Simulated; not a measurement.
ZrB:

```
CELL_PARAMETERS angstrom
1.96143 -1.98572 0.00000
1.96143 1.98572 0.00000
0.00000 0.00000 4.01395
ATOMIC_POSITIONS crystal
Zr 0.00000 0.00000 0.50000
B 0.50000 0.50000 0.50000
```

The cell was built by a generator and needn't be a form met in nature.

Program: an electronic-structure code. Alike in all runs: potentials or basis built-in PAW; cell as given; cutoff (eV) 420.

**Question.** Order these runs on this cell by their pressure, lowest first.
A. level revPBE; spin off; k mesh 10 × 10 × 7; smearing fermi-dirac 0.05 eV; points for each segment of the path 14
B. level PBE; spin off; k mesh 10 × 10 × 7; smearing gaussian 0.012 eV
C. level BLYP; spin off; k mesh 10 × 10 × 7; smearing fermi-dirac 0.05 eV; points for each segment of the path 14
D. level PBEsol; spin SOC, no magnetisation; k mesh 7 × 7 × 5; smearing fermi-dirac 0.05 eV; points for each segment of the path 14
E. level LDA; spin SOC, no magnetisation; k mesh 7 × 7 × 5; smearing fermi-dirac 0.05 eV; points for each segment of the path 14

**Answer.** E (68.6 GPa), D (72.1 GPa), B (76.4 GPa), A (78.3 GPa), C (81.4 GPa).

Caveats: the pressure on the cell as given is tens of GPa; this functional lacks dispersion, which binds the layers, so the pressure and a relaxed spacing across them are unreliable (some runs); the PAW data sets come from PBE, with cores solved anew for the run's functional, which leaves a small shift of forces and pressure (some runs).

Wall-clock times with 2 atoms in the input: PBE single point, 2.5 s; revPBE band structure, 4.2 s; BLYP band structure, 4.7 s; LDA band structure with spin-orbit coupling, 18 s; PBEsol band structure with spin-orbit coupling, 25 s. They ran on 2 threads of Arm Neoverse N1. This isn't a like-for-like benchmark. The hosts were shared, so the times are rough. The program was a development build.
